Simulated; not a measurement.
# SnBiN2: one candidate structure, part 2 of 2

Aim: relax SnBiN2 from this start, layered alpha-NaFeO2 type (R-3m, No. 166), and see where it ends.

DFT PBE, scalar-relativistic, plane waves, PAW. The steps go on from the part before.

## (4) The relaxation


The input, input.yaml:

```yaml
crystal:
  lattice:
    - [1.6636187536, 0.9604907352, 6.3567280485]
    - [-1.6636187536, 0.9604907352, 6.3567280485]
    - [0.0, -1.9209814704, 6.3567280485]
  atoms:
    - { symbol: Sn, position: [0.0, 0.0, 0.0] }
    - { symbol: Bi, position: [0.5, 0.5, 0.5] }
    - { symbol: "N", position: [0.2713287678, 0.2713287678, 0.2713287678] }
    - { symbol: "N", position: [0.7286712322, 0.7286712322, 0.7286712322] }
basis:
  ecutwfc: 420
kpoints:
  mp_grid: { grid: [18, 18, 18] }
hamiltonian:
  xc: pbe
scf:
  occupations: { method: gaussian, width: 0.1 }
output:
  forces: true
  stress: true
  eigenvalues: true
relax:
  adjacent_minimum: "off"
  f_tol: 0.01
  max_steps: 80
  cell: { stress_tol: 0.05 }
```

Launch:

```console
$ dft run input.yaml --threads 1 --pin off --max-ram 2560MiB --backend cpu --events-out ev --progress --plain --runs-dir out
```

What it wrote:

```text
Warning: RAYON_NUM_THREADS=1 ignored (pool sized by the plan → 1); use --threads N
basis.fft_grid_basis auto: the FFT boxes are laid along the combinations [[1, 0, -1], [0, 1, -1], [0, 0, 1]] of the cell's own vectors, 3.327, 3.327 and 6.641 Å long. The dense box has 24×24×45 points. Along the cell's own vectors, as sized, it would have 45×45×45, 3.52 times as many. Of the 12 symmetry operations that the crystal satisfies within crystal.symmetry.tolerance (time reversal apart; of a slab, those that keep its plane) the dense box along the cell's own vectors carries 12, and the one as laid loses 8 of those. basis.fft_grid_basis: typed keeps the cell's own vectors: state it where this run's energies or levels are differenced outside the engine with another run's, or held beside a run that keeps those vectors.
Engine: dft, aarch64-unknown-linux-gnu
Pseudopotentials: kind: paw
Pseudopotential: Sn, paw, valence charge 14, recommended cutoff 420 eV (normal), Sn.paw
Pseudopotential: Bi, paw, valence charge 15, recommended cutoff 420 eV (normal), Bi.paw
Pseudopotential: N, paw, valence charge 5, recommended cutoff 420 eV (normal), N.paw
Functional definition: PBE
  parameter kappa = 0.804
  parameter beta = 0.06672455060314922
  exchange = pbe_x(kappa = kappa, mu = beta*pi^2/3)
  correlation = pbe_c(beta = beta)
Crystal: 4 atoms, lattice volume = 60.944 Å³
Basis set: ecut = 420 eV, 1215 PW (Γ), FFT grids on a1−a3, a2−a3, a3, exchange–correlation on 48×48×90 points (8 copies of the dense FFT grid, shifted against one another)
Bands: 24, of which v1, the nominal top of the filled ones, is band 20 counted from 1 (19 counted from 0)
Symmetry: 12 space group operations
Space group: R-3m (ITA 166), of the structure as read, at distance tolerance 3.9e-5 Å
k-points: 580 of 5832
Non-local potential: Sn, projectors of the file, l = 0: 2, l = 1: 2, l = 2: 2, l = 3: 2
Non-local potential: Bi, projectors of the file, l = 0: 2, l = 1: 2, l = 2: 2, l = 3: 2
Non-local potential: N, projectors of the file, l = 0: 2, l = 1: 2, l = 2: 1
PAW form: soft (Blöchl's): semilocal exchange-correlation on the pseudo side does not see the compensation charge
PAW one-centre angular grid: Sn, 590 points (default); XC on 64 Gauss nodes
PAW one-centre angular grid: Bi, 590 points (default); XC on 64 Gauss nodes
PAW one-centre angular grid: N, 110 points (default); XC on 64 Gauss nodes
Initial density: superposition of atomic densities (neutral atoms: chi_scale 0, normalization atom), corrected by the library's trained network
Initial wavefunctions: pseudopotential atomic-orbital guess
Functional: x = pbe(κ = 0.804, μ = 0.2195149727645171), c = pbe(β = 0.06672455060314922)
SCF iter   1: F=—  HF=-19186.147962 eV  |F-HF|=—  |Δ(HF+E_count)|=         —  Δρ=4.41e-3  dr2=2.58e-2  ethr=1.77e-3  ⟨swp⟩=5.9  Hψ=64069  notcnv=0
preconditioner: auto → Kerker (q_TF=auto, 2.533 Å⁻¹)  [metal: Δε(μ)=0.006 eV  Ē_g=18.074 eV  σ=0.100 eV  W_gap=0.03  n_scr=16 (ndim 8)  ℏωp=29.7 eV  f_vac=0.000  D(μ)=1.12/eV (n_scr^D=2)]
SCF iter   2: F=—  HF=-19186.144238 eV  |F-HF|=—  |Δ(HF+E_count)|=   3.72e-3  Δρ=2.48e-3  dr2=1.37e-2  ethr=6.61e-5  ⟨swp⟩=1.0  Hψ=18581  notcnv=0
SCF iter   3: F=—  HF=-19186.141720 eV  |F-HF|=—  |Δ(HF+E_count)|=   2.52e-3  Δρ=8.23e-4  dr2=1.24e-3  ethr=3.51e-5  ⟨swp⟩=1.8  Hψ=15694  notcnv=0
SCF iter   4: F=—  HF=-19186.141442 eV  |F-HF|=—  |Δ(HF+E_count)|=   2.78e-4  Δρ=2.98e-4  dr2=1.27e-4  ethr=3.18e-6  ⟨swp⟩=2.3  Hψ=18874  notcnv=0
SCF iter   5: F=—  HF=-19186.141418 eV  |F-HF|=—  |Δ(HF+E_count)|=   2.33e-5  Δρ=7.45e-5  dr2=4.23e-6  ethr=3.25e-7  ⟨swp⟩=2.0  Hψ=17288  notcnv=0
SCF iter   6: F=—  HF=-19186.141415 eV  |F-HF|=—  |Δ(HF+E_count)|=   3.73e-6  Δρ=2.17e-5  dr2=3.92e-7  ethr=1.09e-8  ⟨swp⟩=2.2  Hψ=24300  notcnv=0
SCF iter   7: F=-19186.141415 eV  HF=-19186.141415 eV  |F-HF|=3.61e-9  |Δ(HF+E_count)|=   4.09e-8  Δρ=6.75e-6  dr2=3.20e-8  ethr=2.56e-10  ⟨swp⟩=7.1  Hψ=70866  notcnv=0
SCF 1 converged in 7 iterations: F = -19186.141415 eV  dr2 = 3.20e-8
relax step   1: F+E_penalty+E_count = -19186.14141478 eV  Δ(F+E_penalty+E_count) = +0.000e0 eV  max|allowed force component| = 2.870e-2 eV/Å  Δτ_max = 0.0000 Å  P = +0.002 GPa  Ω = 60.944 Å³  (7 SCF iters, dr2 threshold 1.00e-7 eV, accepted)
Crystal: 4 atoms, lattice volume = 61.150 Å³
Basis set: ecut = 420 eV, 1221 PW (Γ), FFT grids on a1−a3, a2−a3, a3, exchange–correlation on 48×48×90 points (8 copies of the dense FFT grid, shifted against one another)
Initial density: handed on by an earlier stage of this run
Initial wavefunctions: those handed on with the density
iter 1 solved again at ethr=2.87e-7 eV; its pass at ethr=3.10e-3 eV (dr2=1.12e-4 eV) is discarded
SCF iter   1: F=—  HF=-19186.140557 eV  |F-HF|=—  |Δ(HF+E_count)|=         —  Δρ=5.80e-4  dr2=1.31e-4  ethr=2.87e-7  ⟨swp⟩=3.0  Hψ=92800  notcnv=0
preconditioner: auto → Kerker (q_TF=auto, 2.531 Å⁻¹)  [metal: Δε(μ)=0.003 eV  Ē_g=18.045 eV  σ=0.100 eV  W_gap=0.02  n_scr=16 (ndim 8)  ℏωp=29.7 eV  f_vac=0.000  D(μ)=1.14/eV (n_scr^D=2)]
SCF iter   2: F=—  HF=-19186.140547 eV  |F-HF|=—  |Δ(HF+E_count)|=   1.01e-5  Δρ=3.35e-4  dr2=5.40e-5  ethr=2.87e-7  ⟨swp⟩=1.0  Hψ=13920  notcnv=0
SCF iter   3: F=—  HF=-19186.140540 eV  |F-HF|=—  |Δ(HF+E_count)|=   6.62e-6  Δρ=5.87e-5  dr2=2.44e-6  ethr=1.39e-7  ⟨swp⟩=2.1  Hψ=17350  notcnv=0
SCF iter   4: F=—  HF=-19186.140540 eV  |F-HF|=—  |Δ(HF+E_count)|=   1.68e-7  Δρ=1.35e-5  dr2=2.80e-7  ethr=6.26e-9  ⟨swp⟩=1.9  Hψ=20342  notcnv=0
iter 5 did not close the SCF: its close was put off for the readings that it lacked (scf_convergence_deferred on its scf_iter line)
SCF iter   5: F=-19186.140540 eV  HF=-19186.140540 eV  |F-HF|=2.23e-8  |Δ(HF+E_count)|=   1.75e-8  Δρ=5.13e-6  dr2=3.53e-8  ethr=7.18e-10  ⟨swp⟩=2.7  Hψ=22847  notcnv=0
SCF iter   6: F=-19186.140540 eV  HF=-19186.140540 eV  |F-HF|=1.91e-9  |Δ(HF+E_count)|=   4.18e-9  Δρ=1.16e-6  dr2=2.65e-9  ethr=9.05e-11  ⟨swp⟩=2.3  Hψ=46233  notcnv=0
SCF 2 converged in 6 iterations: F = -19186.140540 eV  dr2 = 2.65e-9
relax step   2: F+E_penalty+E_count = -19186.14054040 eV  Δ(F+E_penalty+E_count) = +8.744e-4 eV  max|allowed force component| = 5.165e-3 eV/Å  Δτ_max = 0.0062 Å  P = -0.354 GPa  Ω = 61.150 Å³  energy of the carried Pulay correction = -5.257e-4 eV  (6 SCF iters, dr2 threshold 1.55e-7 eV, rejected (line search))
Crystal: 4 atoms, lattice volume = 60.955 Å³
iter 1 solved again at ethr=3.16e-7 eV; its pass at ethr=3.10e-3 eV (dr2=1.23e-4 eV) is discarded
SCF iter   1: F=—  HF=-19186.141620 eV  |F-HF|=—  |Δ(HF+E_count)|=         —  Δρ=5.09e-4  dr2=1.45e-4  ethr=3.16e-7  ⟨swp⟩=3.5  Hψ=91028  notcnv=0
preconditioner: auto → Kerker (q_TF=auto, 2.533 Å⁻¹)  [metal: Δε(μ)=0.011 eV  Ē_g=18.061 eV  σ=0.100 eV  W_gap=0.06  n_scr=16 (ndim 8)  ℏωp=29.7 eV  f_vac=0.000  D(μ)=1.14/eV (n_scr^D=2)]
SCF iter   2: F=—  HF=-19186.141597 eV  |F-HF|=—  |Δ(HF+E_count)|=   2.28e-5  Δρ=2.65e-4  dr2=4.38e-5  ethr=3.16e-7  ⟨swp⟩=1.0  Hψ=13920  notcnv=0
SCF iter   3: F=—  HF=-19186.141590 eV  |F-HF|=—  |Δ(HF+E_count)|=   6.85e-6  Δρ=5.01e-5  dr2=1.62e-6  ethr=1.12e-7  ⟨swp⟩=2.0  Hψ=17282  notcnv=0
SCF iter   4: F=—  HF=-19186.141590 eV  |F-HF|=—  |Δ(HF+E_count)|=   2.18e-8  Δρ=1.29e-5  dr2=1.58e-7  ethr=4.15e-9  ⟨swp⟩=2.2  Hψ=22412  notcnv=0
SCF iter   5: F=—  HF=-19186.141590 eV  |F-HF|=—  |Δ(HF+E_count)|=   2.24e-9  Δρ=4.00e-6  dr2=2.62e-8  ethr=4.06e-10  ⟨swp⟩=2.0  Hψ=22050  notcnv=0
SCF iter   6: F=—  HF=-19186.141590 eV  |F-HF|=—  |Δ(HF+E_count)|=   1.32e-9  Δρ=1.32e-6  dr2=3.28e-9  ethr=6.72e-11  ⟨swp⟩=2.2  Hψ=18159  notcnv=0
SCF iter   7: F=—  HF=-19186.141590 eV  |F-HF|=—  |Δ(HF+E_count)|=  6.37e-10  Δρ=4.11e-7  dr2=1.10e-10  ethr=8.41e-12  ⟨swp⟩=2.1  Hψ=16457  notcnv=0
SCF iter   8: F=-19186.141590 eV  HF=-19186.141590 eV  |F-HF|=7.28e-12  |Δ(HF+E_count)|=  7.28e-12  Δρ=1.05e-7  dr2=1.16e-11  ethr=1.00e-12  ⟨swp⟩=5.0  Hψ=54194  notcnv=0
SCF 3 converged in 8 iterations: F = -19186.141590 eV  dr2 = 1.16e-11
relax step   3: F+E_penalty+E_count = -19186.14159012 eV  Δ(F+E_penalty+E_count) = -1.753e-4 eV  max|allowed force component| = 1.858e-3 eV/Å  Δτ_max = 0.0038 Å  P = +0.038 GPa  Ω = 60.955 Å³  energy of the carried Pulay correction = -2.870e-5 eV  (8 SCF iters, accepted)
Initial wavefunctions: pseudopotential atomic-orbital guess (no wavefunctions were taken with the density)
iter 1 solved again at ethr=1.84e-7 eV; its pass at ethr=3.10e-3 eV (dr2=7.16e-5 eV) is discarded
SCF iter   1: F=—  HF=-19186.141616 eV  |F-HF|=—  |Δ(HF+E_count)|=         —  Δρ=1.50e-5  dr2=7.32e-9  ethr=1.84e-7  ⟨swp⟩=3.2  Hψ=106647  notcnv=0
eigensolver tolerance schedule: the retry pair's looser diagonalisation over-reported the residual by 9778.38 of it (diagonalisation noise at 1.38 of the residual, at the tolerance the schedule requests for it); recorded, not acted on — ethr = c·dr2/N_el stays at c = 1.0e-1
SCF iter   2: F=—  HF=-19186.141616 eV  |F-HF|=—  |Δ(HF+E_count)|=   3.98e-8  Δρ=7.75e-6  dr2=1.73e-9  ethr=1.88e-11  ⟨swp⟩=3.6  Hψ=33859  notcnv=0
SCF iter   3: F=—  HF=-19186.141616 eV  |F-HF|=—  |Δ(HF+E_count)|=   1.64e-7  Δρ=2.46e-6  dr2=2.06e-10  ethr=4.43e-12  ⟨swp⟩=2.0  Hψ=19345  notcnv=0
iter 4 did not close the SCF: its close was put off for the readings that it lacked (scf_convergence_deferred on its scf_iter line)
SCF iter   4: F=-19186.141616 eV  HF=-19186.141616 eV  |F-HF|=1.82e-11  |Δ(HF+E_count)|=   1.73e-8  Δρ=1.32e-7  dr2=2.21e-11  ethr=1.00e-12  ⟨swp⟩=2.0  Hψ=19366  notcnv=0
iter 5 did not close the SCF: its close was put off for the readings that it lacked (scf_convergence_deferred on its scf_iter line)
SCF iter   5: F=-19186.141616 eV  HF=-19186.141616 eV  |F-HF|=7.28e-12  |Δ(HF+E_count)|=  3.64e-12  Δρ=3.66e-8  dr2=2.07e-12  ethr=1.00e-12  ⟨swp⟩=1.0  Hψ=13920  notcnv=0
iter 6 did not close the SCF: its close was put off for the readings that it lacked (scf_convergence_deferred on its scf_iter line)
SCF iter   6: F=-19186.141616 eV  HF=-19186.141616 eV  |F-HF|=3.64e-12  |Δ(HF+E_count)|=  7.28e-12  Δρ=1.25e-8  dr2=1.14e-13  ethr=1.00e-12  ⟨swp⟩=1.0  Hψ=13920  notcnv=0
iter 7 did not close the SCF: its close was put off for the readings that it lacked (scf_convergence_deferred on its scf_iter line)
SCF iter   7: F=-19186.141616 eV  HF=-19186.141616 eV  |F-HF|=7.28e-12  |Δ(HF+E_count)|=    0.00e0  Δρ=3.72e-9  dr2=8.48e-15  ethr=1.00e-12  ⟨swp⟩=1.0  Hψ=13920  notcnv=0
SCF iter   8: F=-19186.141616 eV  HF=-19186.141616 eV  |F-HF|=7.28e-12  |Δ(HF+E_count)|=  3.64e-12  Δρ=1.83e-9  dr2=1.84e-15  ethr=1.00e-12  ⟨swp⟩=1.9  Hψ=33476  notcnv=0
SCF 4 converged in 8 iterations: F = -19186.141616 eV  dr2 = 1.84e-15
relax step   4: F+E_penalty+E_count = -19186.14161649 eV  Δ(F+E_penalty+E_count) = -2.637e-5 eV  max|allowed force component| = 1.877e-3 eV/Å  Δτ_max = 0.0000 Å  P = +0.040 GPa  Ω = 60.955 Å³  stress off target by 4.11e-2 GPa  SCF on the basis re-selected at this cell (its energy is not comparable with the rows above)  (8 SCF iters)
basis re-selected at this cell: Δ(F+E_penalty+E_count) = -2.637e-5 eV, ΔP = +0.002 GPa vs the last step (what re-selecting the basis moved, of the pressure what is left beyond the Pulay correction that the steps carried, after the strain that the cell walked since its last selection, with what the two solves' SCF thresholds leave and, on support functions, any second-order correction that the steps lacked; it is no measure of the basis error at this ecutwfc). This SCF's stress stands 4.11e-2 GPa from its target on what of the cell is left free (relax.cell.stress_tol is 5.00e-2 GPa) and its largest allowed force component is 1.88e-3 eV/Å (relax.f_tol is 1.00e-2 eV/Å): within both
SCF converged after 8 iterations
Free energy (F): -19186.141616 eV
Harris-Foulkes:  -19186.141616 eV  (|F-HF|=7.28e-12)
Internal energy: -19186.135934 eV  (E = F + TS)
E sigma→0 (E₀):  -19186.138775 eV
Entropy (-TS):   -0.005682 eV (-1.421 meV/atom)
Fermi energy:    13.418644 eV
--- Per-component energies (eV) ---
  E_band       = -52.023703
  E_kinetic    = 744.941389
  E_local      = -2245.575649  (includes V_loc(G=0)·N_el)
  E_nonlocal   = 623.512632
  E_hartree    = 952.853427
  E_xc         = -652.372339
  E_vxc        = -391.471076  (∫ρ·V_xc dr)
  E_paw        = -15059.610138  (= ΣΔE_a)
  E_vpaw       = -689.137568  (= ΣTr[D̂ρ^β])
  E_aug_tail   = -0.000284  (compensation charges beyond the density's cutoff)
  E_ewald      = -3549.884972
  E_smearing   = -0.005682  (= −TS)
  E_closure    = 0.000000  (closes the sum)
  Σ components = -19186.141616   (vs F -19186.141616, Δ=0.00e0)
--- Forces (eV/Å), atoms counted from 1 ---
  atom   1  Sn     0.00000000     0.00000000     0.00000000
  atom   2  Bi     0.00000000     0.00000000    -0.00000000
  atom   3  N      0.00000000     0.00000000    -0.00187750
  atom   4  N     -0.00000000    -0.00000000     0.00187750
  max |Σ_I F_I| component: 2.17e-19 eV/Å
--- Stress (GPa, compression-positive) ---
        0.041066      -0.000000       0.000000
       -0.000000       0.041066      -0.000000
        0.000000      -0.000000       0.038141
  P = ⅓ Tr σ = 0.0401 GPa (0.401 kbar)
--- Band table (eV; the first three rows and the last of 580) ---
  k-point 0: bands = ["-10.2094", "-10.1415", "-10.1415", "-10.0156", "-10.0156", "-8.1331", "-8.1007", "-8.1007", "-7.9900", "-7.9900", "-3.2466", "-0.7846", "0.7468", "9.0477", "9.8259", "11.6530", "11.6530", "12.0871", "12.0871", "15.2136", "15.8974", "18.4824", "18.4824", "18.8987"]
  k-point 1: bands = ["-10.2053", "-10.1423", "-10.1348", "-10.0194", "-10.0163", "-8.1295", "-8.1055", "-8.0956", "-7.9946", "-7.9906", "-3.2025", "-0.7517", "0.8006", "8.9303", "9.8263", "11.5761", "11.5837", "11.9708", "12.0894", "15.3404", "15.8960", "18.1580", "18.4471", "18.9203"]
  k-point 2: bands = ["-10.1956", "-10.1428", "-10.1155", "-10.0304", "-10.0185", "-8.1304", "-8.1091", "-8.0812", "-8.0066", "-7.9916", "-3.0708", "-0.6567", "0.9600", "8.6351", "9.7137", "11.3530", "11.3804", "11.8211", "12.0748", "15.5901", "15.7728", "17.5038", "18.3171", "18.9894"]
  k-point 579: bands = ["-10.2086", "-10.1414", "-10.1414", "-10.0154", "-10.0154", "-8.1327", "-8.1009", "-8.1009", "-7.9903", "-7.9903", "-2.8394", "-1.9388", "1.9751", "7.1796", "11.7167", "11.7167", "11.9992", "11.9992", "12.7558", "12.9057", "16.6181", "18.4990", "18.9699", "18.9699"]
--- Relaxed structure (3 steps of the walk, 2 accepted, 1 SCFs on fresh bases) ---
  F+E_penalty+E_count = -19186.14161649 eV   max|allowed force component| = 1.877e-3 eV/Å   (the final SCF, on the basis selected at the relaxed cell)
  cell:  # Å, volume = 60.9554 Å³
    - [1.662465745855838, 0.9598250458884006, 6.366722759820303]
    - [-1.662465745855838, 0.9598250458884006, 6.366722759820303]
    - [3.8345940392523503e-34, -1.9196500917768011, 6.366722759820303]
  atoms:
    - { symbol: Sn, position: [1.1370652367206889e-20, 1.137065236720689e-20, 1.1370652367206887e-20] }
    - { symbol: Bi, position: [0.5, 0.5, 0.5] }
    - { symbol: N, position: [0.27152558182288117, 0.27152558182288117, 0.27152558182288117] }
    - { symbol: N, position: [0.7284744181771188, 0.7284744181771188, 0.7284744181771188] }
```

Wall time 3.2 min (1 thread of Arm Neoverse V2, shared host); peak memory 0.89 GiB.

Step by step:

```
step  energy from step 1 (eV/cell)  largest force component (eV/Å)  pressure (GPa)  volume (Å³)
   1                        0.0000                          0.0287            0.00        60.94
   2                        0.0009                          0.0052           -0.35        61.15
   3                       -0.0002                          0.0019            0.04        60.96
   4                       -0.0002                          0.0019            0.04        60.96
```

Step 1 is the start. Step 4 repeats the geometry before it on a plane-wave basis chosen anew for that cell, so its energy need not be comparable with the rows above. Step 2 was tried and not accepted.

Lengths and angles in the start's conventional setting:

|  | before | after | change |
| --- | --- | --- | --- |
| a (Å) | 3.327 | 3.325 | -0.1 % |
| b (Å) | 3.327 | 3.325 | -0.1 % |
| c (Å) | 19.070 | 19.100 | +0.2 % |
| volume (Å³/atom) | 15.24 | 15.24 | 0.0 % |
| shortest distance (Å) | 2.256 | 2.254 | -0.1 % |
| space group (0.01 Å) | R-3m | R-3m | same |

Forces and stress were held to the start's 12 operations: a distortion of lower symmetry was not tested.

## (5) Results

This closing draws on all 2 parts. Changes of volume or cell count from the first structure of part 1.

Formation energies count from the elements, computed with the same settings in runs not shown here.

```
                          quantity                                                                        value
               cell (conventional)  a = 3.325 Å, b = 3.325 Å, c = 19.100 Å, α = 90.00°, β = 90.00°, γ = 120.00°
                       space group                                                               R-3m (No. 166)
                            volume                                                                15.24 Å³/atom
                   gap on the mesh                                                                 none (metal)
formation energy from the elements                                                               +0.662 eV/atom
```

**Reading.** The space group stayed R-3m, and from the first guess the volume went from 17.31 to 15.24 Å³/atom. The formation energy of +0.66 eV/atom is positive, so the elements lie lower than this structure; another structure of the compound can lie lower. The runs treat Bi without spin-orbit coupling. The final runs have no spin polarisation, so a magnetic state may lie lower.

The cell is layered and no dispersion term is used, so the spacing and stiffness across the layers are uncertain.
